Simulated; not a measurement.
**TaC2: a closer look at a trial structure**

This session takes a relaxed cell of TaC2 and sets out to compute bands, density of states and charges.

Method: DFT PBE, scalar-relativistic, plane waves, PAW.

1 further run of the same task is left out (set aside as unsound or not needed).

**1. The structure to begin with**

It takes space group P-3m1 (No. 164, trigonal). The conventional cell has a = 3.231 Å, b = 3.231 Å, c = 5.556 Å, α = 90.00°, β = 90.00°, γ = 120.00°. Around Ta (site symmetry -3m) lie 6 C at 2.15 Å. C (site symmetry 3m) is surrounded by 3 Ta at 2.15 Å.

Coordinates:

```cif
data_structure
_symmetry_space_group_name_H-M 'P-3m1'
_symmetry_Int_Tables_number 164
_cell_length_a 3.2309
_cell_length_b 3.2309
_cell_length_c 5.5562
_cell_angle_alpha 90.000
_cell_angle_beta 90.000
_cell_angle_gamma 120.000
_cell_volume 50.23
loop_
_atom_site_label
_atom_site_type_symbol
_atom_site_symmetry_multiplicity
_atom_site_Wyckoff_symbol
_atom_site_fract_x
_atom_site_fract_y
_atom_site_fract_z
_atom_site_occupancy
Ta1 Ta 1 a 0.00000 0.00000 0.00000 1
C1 C 2 d 0.33333 0.66667 0.19193 1
```

The cell was relaxed beforehand at this level, from a database cell with other species swapped in; it needn't be the stable form of this composition. At a tolerance of 0.05 Å it has space group P-3m1 (No. 164); it has 16.74 Å³/atom, an uncorrected energy of +1.62 eV/atom over the elements.

**2. Bands, states and charges**

Contents of input.yaml:

```yaml
crystal:
  lattice:
    - [3.2308912309, 0.0, 0.0]
    - [-1.6154456155, 2.7980338828, 0.0]
    - [0.0, 0.0, 5.5561551169]
  atoms:
    - { symbol: Ta, position: [0.0, 0.0, 0.0] }
    - { symbol: C, position: [0.3333333333, 0.6666666667, 0.1919259674] }
    - { symbol: C, position: [0.6666666667, 0.3333333333, 0.8080740326] }
basis:
  ecutwfc: 420
kpoints:
  mp_grid: { grid: [18, 18, 8] }
  band_path:
    path:
      - [[0.0, 0.0, 0.0], [0.5, 0.0, 0.0], [0.33333333, 0.33333333, 0.0], [0.0, 0.0, 0.0], [0.0, 0.0, 0.5], [0.5, 0.0, 0.5], [0.33333333, 0.33333333, 0.5], [0.0, 0.0, 0.5]]
      - [[0.5, 0.0, 0.5], [0.5, 0.0, 0.0]]
      - [[0.33333333, 0.33333333, 0.5], [0.33333333, 0.33333333, 0.0]]
    npoints: 14
hamiltonian:
  xc: pbe
scf:
  occupations: { method: gaussian, width: 0.1 }
  n_extra_bands: 7
output:
  forces: true
  stress: true
  eigenvalues: true
  populations: true
  dos: { projected: true, de: 0.02, nscf_kmesh: { grid: [22, 22, 10] } }
  bader: true
  write_density: true
  write_potential: true
  elf: true
  volumetric_format: npy
```

Command:

```bash
dft run input.yaml --threads 1 --pin off --max-ram 2560MiB --backend cpu --events-out ev --progress --plain --runs-dir out
```

Log:

```text
Warning: RAYON_NUM_THREADS=1 ignored (pool sized by the plan → 1); use --threads N
scf.n_extra_bands = 7 over 11 filled bands (N_el = 21.0): the run solves 18 bands
Engine: dft, x86_64-unknown-linux-gnu
Pseudopotentials: kind: paw
Pseudopotential: Ta, paw, valence charge 13, recommended cutoff 420 eV (normal), Ta.paw
Pseudopotential: C, paw, valence charge 4, recommended cutoff 420 eV (normal), C.paw
Functional definition: PBE
  parameter kappa = 0.804
  parameter beta = 0.06672455060314922
  exchange = pbe_x(kappa = kappa, mu = beta*pi^2/3)
  correlation = pbe_c(beta = beta)
Crystal: 3 atoms, lattice volume = 50.228 Å³
Basis set: ecut = 420 eV, 991 PW (Γ), exchange–correlation on 48×48×80 points (8 copies of the dense FFT grid, shifted against one another)
Bands: 18, of which v1, the nominal top of the filled ones, is band 11 counted from 1 (10 counted from 0)
Symmetry: 12 space group operations
Space group: P-3m1 (ITA 164), of the structure as read, at distance tolerance 3.7e-5 Å
k-points: 266 of 2592
Non-local potential: Ta, projectors of the file, l = 0: 3, l = 1: 2, l = 2: 2, l = 3: 1
Non-local potential: C, projectors of the file, l = 0: 2, l = 1: 2, l = 2: 1
PAW form: soft (Blöchl's): semilocal exchange-correlation on the pseudo side does not see the compensation charge
PAW one-centre angular grid: Ta, 590 points (default); XC on 64 Gauss nodes
PAW one-centre angular grid: C, 110 points (default); XC on 64 Gauss nodes
Initial density: superposition of atomic densities (neutral atoms: chi_scale 0, normalization atom), corrected by the library's trained network
Initial wavefunctions: pseudopotential atomic-orbital guess
Functional: x = pbe(κ = 0.804, μ = 0.2195149727645171), c = pbe(β = 0.06672455060314922)
SCF iter   1: F=—  HF=-10429.302823 eV  |F-HF|=—  |Δ(HF+E_count)|=         —  Δρ=7.00e-3  dr2=3.85e-2  ethr=1.77e-3  ⟨swp⟩=6.0  Hψ=26048  notcnv=0  defer=9
preconditioner: auto → LDOS  [metal: Δε(μ)=0.008 eV  Ē_g=10.103 eV  σ=0.100 eV  W_gap=0.05  n_scr=10 (ndim 8)  ℏωp=18.9 eV  f_vac=0.145  D(μ)=1.92/eV (n_scr^D=22)  β→1.0]
SCF iter   2: F=—  HF=-10429.298784 eV  |F-HF|=—  |Δ(HF+E_count)|=   4.04e-3  Δρ=4.81e-3  dr2=1.54e-2  ethr=1.83e-4  ⟨swp⟩=2.0  Hψ=9285  notcnv=0  defer=773
SCF iter   3: F=—  HF=-10429.295230 eV  |F-HF|=—  |Δ(HF+E_count)|=   3.55e-3  Δρ=6.28e-4  dr2=1.83e-4  ethr=7.35e-5  ⟨swp⟩=2.0  Hψ=5197  notcnv=0  defer=773
SCF iter   4: F=—  HF=-10429.295291 eV  |F-HF|=—  |Δ(HF+E_count)|=   6.07e-5  Δρ=1.40e-4  dr2=7.82e-6  ethr=8.69e-7  ⟨swp⟩=2.0  Hψ=5752  notcnv=0  defer=773
SCF iter   5: F=—  HF=-10429.295296 eV  |F-HF|=—  |Δ(HF+E_count)|=   5.27e-6  Δρ=2.68e-5  dr2=3.06e-7  ethr=3.72e-8  ⟨swp⟩=2.9  Hψ=6506  notcnv=0  defer=773
SCF iter   6: F=-10429.295297 eV  HF=-10429.295297 eV  |F-HF|=1.51e-9  |Δ(HF+E_count)|=   1.94e-7  Δρ=3.20e-6  dr2=4.23e-9  ethr=4.76e-10  ⟨swp⟩=15.3  Hψ=36371  notcnv=0
SCF 1 converged in 6 iterations: F = -10429.295297 eV  dr2 = 4.23e-9
NSCF: frozen V_eff on 129 k-points
NSCF: frozen V_eff on 472 k-points
SCF converged after 6 iterations
Free energy (F): -10429.295297 eV
Harris-Foulkes:  -10429.295297 eV  (|F-HF|=1.51e-9)
Internal energy: -10429.285277 eV  (E = F + TS)
E sigma→0 (E₀):  -10429.290287 eV
Entropy (-TS):   -0.010019 eV (-3.340 meV/atom)
Fermi energy:    6.769160 eV
--- Per-component energies (eV) ---
  E_band       = -252.241318
  E_kinetic    = 529.330817
  E_local      = -1718.408588  (includes V_loc(G=0)·N_el)
  E_nonlocal   = 71.099772
  E_hartree    = 653.585898
  E_xc         = -310.239795
  E_vxc        = -317.152635  (∫ρ·V_xc dr)
  E_paw        = -8593.404729  (= ΣΔE_a)
  E_vpaw       = -124.282855  (= ΣTr[D̂ρ^β])
  E_aug_tail   = 0.000111  (compensation charges beyond the density's cutoff)
  E_ewald      = -1061.248763
  E_smearing   = -0.010019  (= −TS)
  E_closure    = 0.000000  (closes the sum)
  Σ components = -10429.295297   (vs F -10429.295297, Δ=0.00e0)
--- Forces (eV/Å), atoms counted from 1 ---
  atom   1  Ta     0.00000000    -0.00000000     0.00000000
  atom   2  C      0.00000000     0.00000000    -0.00032298
  atom   3  C      0.00000000    -0.00000000     0.00032298
  max |Σ_I F_I| component: 3.70e-17 eV/Å
--- Stress (GPa, compression-positive) ---
        0.029163       0.000000      -0.000000
        0.000000       0.029163      -0.000000
       -0.000000      -0.000000       0.049729
  P = ⅓ Tr σ = 0.0360 GPa (0.360 kbar)
--- Band table (eV; the first three rows and the last of 266) ---
  k-point 0: bands = ["-60.4200", "-26.9840", "-26.8542", "-26.8542", "-5.2898", "-1.1621", "3.0972", "3.3774", "3.3774", "8.0520", "8.6560", "8.6560", "9.1672", "9.1672", "11.7642", "15.2662", "16.5222", "16.5222"]
  k-point 1: bands = ["-60.4200", "-26.9841", "-26.8542", "-26.8542", "-5.2810", "-1.2023", "3.1917", "3.3781", "3.3781", "7.8936", "8.6517", "8.6517", "9.1654", "9.1654", "11.8553", "15.3442", "16.5399", "16.5399"]
  k-point 2: bands = ["-60.4200", "-26.9841", "-26.8542", "-26.8542", "-5.2594", "-1.2961", "3.3797", "3.3797", "3.4320", "7.5195", "8.6415", "8.6415", "9.1611", "9.1611", "12.0449", "15.5689", "16.5828", "16.5828"]
  k-point 265: bands = ["-60.3934", "-27.1847", "-27.1847", "-26.8985", "-2.2717", "-2.2717", "3.5340", "3.5340", "4.0740", "6.6945", "6.6945", "7.0323", "9.5337", "11.8711", "11.8711", "16.0247", "16.0247", "17.2556"]
--- Löwdin populations: 3 sites ---
  site symbol       q [e]
     0     Ta     12.0175
     1      C      4.4449
     2      C      4.4449
  spilling = 0.004416 (of n_electrons = 21.000000)
--- Bader charges: 3 sites ---
  site symbol  charge [e]  shift [e]
     0     Ta      1.9622     0.0030
     1      C     -0.9811     0.0015
     2      C     -0.9811     0.0015
  estimated error of the sums over rays = 9.8e-4 e
```

Wall time 55 s (1 thread of Intel Xeon Platinum 8488C (Sapphire Rapids), shared host); peak memory 0.6 GiB.

Per atom:

```
atom  Löwdin electrons  Bader charge (e)  Bader volume (Å³)
 Ta1             12.02             +1.96               12.3
  C2              4.44             -0.98               19.0
  C3              4.44             -0.98               18.9
```

From bands.tsv, the levels nearest the Fermi level at the path's corners, in eV from the Fermi level:

```tsv
point	band 7	band 8	band 9	band 10	band 11	band 12	band 13	band 14
Γ	-3.67	-3.39	-3.39	1.28	1.89	1.89	2.40	2.40
M	-4.69	-2.24	-1.31	-1.24	0.46	0.50	3.35	4.35
K	-3.15	-3.15	-2.83	-0.28	-0.28	0.53	2.63	5.23
Γ	-3.67	-3.39	-3.39	1.28	1.89	1.89	2.40	2.40
A	-3.39	-3.39	-2.95	0.21	1.86	1.86	2.39	2.39
L	-4.79	-2.27	-1.56	-1.10	0.52	1.10	3.05	4.35
H	-3.23	-3.23	-2.69	-0.07	-0.07	0.26	2.77	5.10
A	-3.39	-3.39	-2.95	0.21	1.86	1.86	2.39	2.39
L	-4.79	-2.27	-1.56	-1.10	0.52	1.10	3.05	4.35
M	-4.69	-2.24	-1.31	-1.24	0.46	0.50	3.35	4.35
H	-3.23	-3.23	-2.69	-0.07	-0.07	0.26	2.77	5.10
K	-3.15	-3.15	-2.83	-0.28	-0.28	0.53	2.63	5.23
```

Counts of states by energy window (eV from the Fermi level), total and by projection:

```
from  to  total  Ta 5d  C 2p
  -8  -7   0.01   0.00  0.00
  -7  -6   0.00   0.00  0.00
  -6  -5   0.00   0.00  0.00
  -5  -4   0.53   0.21  0.26
  -4  -3   2.07   0.83  1.09
  -3  -2   2.20   0.83  1.23
  -2  -1   2.20   0.50  1.44
  -1   0   2.00   0.40  1.41
   0   1   1.57   0.23  1.27
   1   2   1.42   0.07  1.31
   2   3   0.22   0.17  0.04
   3   4   2.06   1.28  0.64
   4   5   2.46   1.75  0.63
   5   6   1.27   0.71  0.50
```

A further 12 or so states lie below the table's range.

Density in a lattice plane of the grid's cell (edges 3.23 and 5.56 Å, at 0.000 of the third edge), which holds Ta.

Ten even steps from '0' (0.01 e/Å³) to '9' (4.33 e/Å³):
```
99841000001489
87521000001257
32110000000112
00000000000000
00000000000000
00000000000000
00000000000000
00000000000000
00000000000000
00000000000000
00000000000000
00000000000000
00000000000000
00000000000000
00000000000000
00000000000000
32110000000112
87521000001257
99841000001489
79952000002599
```
Columns run along the first of these edges and rows up along the second, over one cell in 14 and 20 even steps from the bottom left corner. Atoms in the plane (fractional): Ta at (0.00, 0.00).

ELF in the same plane.

Ten even steps from '0' (0.00) to '9' (0.76):
```
36973245423796
99852467642589
66424789874246
22236899986322
11247999997421
11246788876421
11234566654321
00011223221100
00000000000000
00000000000000
00000000000000
00011223221100
11234566654321
11246788876421
11247999997421
22236899986322
66424789874246
99852467642589
36973245423796
02884134314882
```
Columns run along the first of these edges and rows up along the second, over one cell in 14 and 20 even steps from the bottom left corner. Atoms in the plane (fractional): Ta at (0.00, 0.00).

Both are smooth fields of the valence electrons: close to the nuclei they are not physical.

Maxima of ELF outside the ion cores: 0.86 beside C, off the lines to its neighbours, 0.7 Å from C.

**3. Changed: chi_scale 0.1, lower_state_search off**

Contents of input.yaml:

```yaml
crystal:
  lattice:
    - [3.2308912309, 0.0, 0.0]
    - [-1.6154456155, 2.7980338828, 0.0]
    - [0.0, 0.0, 5.5561551169]
  atoms:
    - { symbol: Ta, position: [0.0, 0.0, 0.0] }
    - { symbol: C, position: [0.3333333333, 0.6666666667, 0.1919259674] }
    - { symbol: C, position: [0.6666666667, 0.3333333333, 0.8080740326] }
basis:
  ecutwfc: 420
kpoints:
  mp_grid: { grid: [18, 18, 8] }
hamiltonian:
  xc: pbe
scf:
  occupations: { method: gaussian, width: 0.1 }
  initial_density: { chi_scale: 0.1 }
  lower_state_search: "off"
output:
  forces: true
  eigenvalues: true
  stress: true
```

Command:

```bash
dft run input.yaml --threads 1 --pin off --max-ram 2560MiB --backend cpu --events-out ev --progress --plain --runs-dir out
```

Log, shortened:

```text
Warning: RAYON_NUM_THREADS=1 ignored (pool sized by the plan → 1); use --threads N
[...]
[... 4 set-up lines as earlier in the session ...]
[...]
Crystal: 3 atoms, lattice volume = 50.228 Å³
Basis set: ecut = 420 eV, 991 PW (Γ), exchange–correlation on 48×48×80 points (8 copies of the dense FFT grid, shifted against one another)
Bands: 15, of which v1, the nominal top of the filled ones, is band 11 counted from 1 (10 counted from 0)
[... 2 set-up lines as earlier in the session ...]
k-points: 266 of 2592
[...]
SCF iter   1: F=—  HF=-10429.963329 eV  |F-HF|=—  |Δ(HF+E_count)|=         —  Δρ=6.19e-2  dr2=2.35e0  ethr=3.10e-3  ⟨swp⟩=6.0  Hψ=22861  notcnv=0
[...]
SCF iter   7: F=-10429.295297 eV  HF=-10429.295297 eV  |F-HF|=3.28e-9  |Δ(HF+E_count)|=   1.18e-7  Δρ=5.83e-6  dr2=1.30e-8  ethr=4.76e-10  ⟨swp⟩=8.5  Hψ=21656  notcnv=0
[...]
SCF converged after 7 iterations
Free energy (F): -10429.295297 eV
[...]
E sigma→0 (E₀):  -10429.290287 eV
Entropy (-TS):   -0.010019 eV (-3.340 meV/atom)
Fermi energy:    6.769190 eV
[...]
--- Forces (eV/Å), atoms counted from 1 ---
  atom   1  Ta    -0.00000000     0.00000000     0.00000000
  atom   2  C      0.00000000     0.00000000    -0.00030191
  atom   3  C     -0.00000000    -0.00000000     0.00030191
[...]
--- Stress (GPa, compression-positive) ---
        0.029353       0.000000      -0.000000
        0.000000       0.029353      -0.000000
       -0.000000      -0.000000       0.049632
  P = ⅓ Tr σ = 0.0361 GPa (0.361 kbar)
--- Band table (eV; the first three rows and the last of 266) ---
  k-point 0: bands = ["-60.4199", "-26.9840", "-26.8542", "-26.8542", "-5.2897", "-1.1621", "3.0972", "3.3774", "3.3774", "8.0520", "8.6560", "8.6560", "9.1673", "9.1673", "11.7642"]
[...]
```

Run time: 7.1 s. Hardware: 1 thread of Intel Xeon Platinum 8488C (Sapphire Rapids), shared host; peak memory 0.48 GiB.

```
    run     ending  energy change  pressure (GPa)  gap (eV)  force (eV/Å)  cycles   time
 step 2  converged              0             0.0      0.00          0.00       6   55 s
variant  converged   0.0 meV/atom             0.0      0.00          0.00       7  7.1 s
```

The changed input (start and search for lower states) leaves the energy the same to the digits printed.

**4. Results**

| quantity | value |
| --- | --- |
| gap | none (metal) |
| states at the Fermi level | 1.98 per eV per cell |
| Bader charges | Ta +1.96, C -0.98 e |

**Reading.** There is no gap at this level. Of the projected weight within 0.25 eV of the Fermi level, the largest part is C 2p (72 %). Bader charges reach 2.0 e, so charge transfer in this metal is strong. Spin-orbit coupling is left out, which matters for the bands of Ta.
